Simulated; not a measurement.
# HfS2: the cost of one run

Method: DFT PBE+D3(BJ), scalar-relativistic, plane waves, PAW.

6 further runs of the same task are left out: 1 that didn't finish, 5 set aside as unsound or not needed.

## (1) The structure to begin with

It takes space group P-3m1 (No. 164, trigonal). Conventional cell: a = 3.618 Å, b = 3.618 Å, c = 32.000 Å, α = 90.00°, β = 90.00°, γ = 120.00°. Hf (site symmetry -3m) has 6 S at 2.55 Å in its first shell of neighbours. S (site symmetry 3m) has 3 Hf at 2.55 Å in its first shell of neighbours.

Structure file:

```cif
data_structure
_symmetry_space_group_name_H-M 'P-3m1'
_symmetry_Int_Tables_number 164
_cell_length_a 3.6184
_cell_length_b 3.6184
_cell_length_c 32.0000
_cell_angle_alpha 90.000
_cell_angle_beta 90.000
_cell_angle_gamma 120.000
_cell_volume 362.83
loop_
_atom_site_label
_atom_site_type_symbol
_atom_site_symmetry_multiplicity
_atom_site_Wyckoff_symbol
_atom_site_fract_x
_atom_site_fract_y
_atom_site_fract_z
_atom_site_occupancy
Hf1 Hf 1 b 0.00000 0.00000 0.50000 1
S1 S 2 d 0.33333 0.66667 0.54548 1
```

This sheet was relaxed beforehand with the same method; its gap on the mesh is 1.23 eV.

## (3) Plan of the scan

Atoms count from 1 in the order of the input.

The upper layer of a bilayer is slid over the lower one; relaxed at each slide: nothing; the origin of the map has S6 above S2; the distance between the facing planes is held at 3.79 Å.

The axes are (1) slide of the upper layer along the first cell vector, from S6 above S2: 6 values from 0.000 to 0.833, periodic; (2) slide of the upper layer along the second cell vector, from S6 above S2: 6 values from 0.000 to 0.833, periodic.

Nothing else is relaxed. Points are written as (first, second).

The two vectors of the plane (Å): (3.618, 0.000, 0.000); (-1.809, 3.134, 0.000).

(The set-up runs are not shown.)

## (4) The run at (0/6, 0/6) of the map's two axes

input.yaml reads:

```yaml
crystal:
  lattice:
    - [3.6183568461, 0.0, 0.0]
    - [-1.8091784231, 3.1335889487, 0.0]
    - [0.0, 0.0, 23.321829506]
  atoms:
    - { symbol: Hf, position: [0.0, 0.0, 0.2553597853] }
    - { symbol: S, position: [0.3333333333, 0.6666666667, 0.3177672983] }
    - { symbol: S, position: [0.6666666667, 0.3333333333, 0.1929522724] }
    - { symbol: Hf, position: [-0.3333333333, 0.3333333333, 0.5426835029] }
    - { symbol: S, position: [0.0, 1.0, 0.6050910158] }
    - { symbol: S, position: [0.3333333333, 0.6666666667, 0.4802759899] }
basis:
  ecutwfc: 420
kpoints:
  mp_grid: { grid: [9, 9, 1] }
hamiltonian:
  xc: pbe
  dispersion: d3bj
scf:
  occupations: { method: gaussian, width: 0.05 }
output:
  forces: true
  eigenvalues: true
  write_density: true
  write_potential: true
  elf: true
  volumetric_format: npy
efield:
  axis: 3
  dipole_correction: true
  ramp_width: 0.04
```

Command:

```console
$ dft run input.yaml --threads 4 --pin off --max-ram 12288MiB --backend cpu --events-out ev --progress --plain --runs-dir out
```

What time and memory should one allow on 4 threads of Arm Neoverse N1, shared host?

About 9.8 s, with a peak of 0.64 GiB.
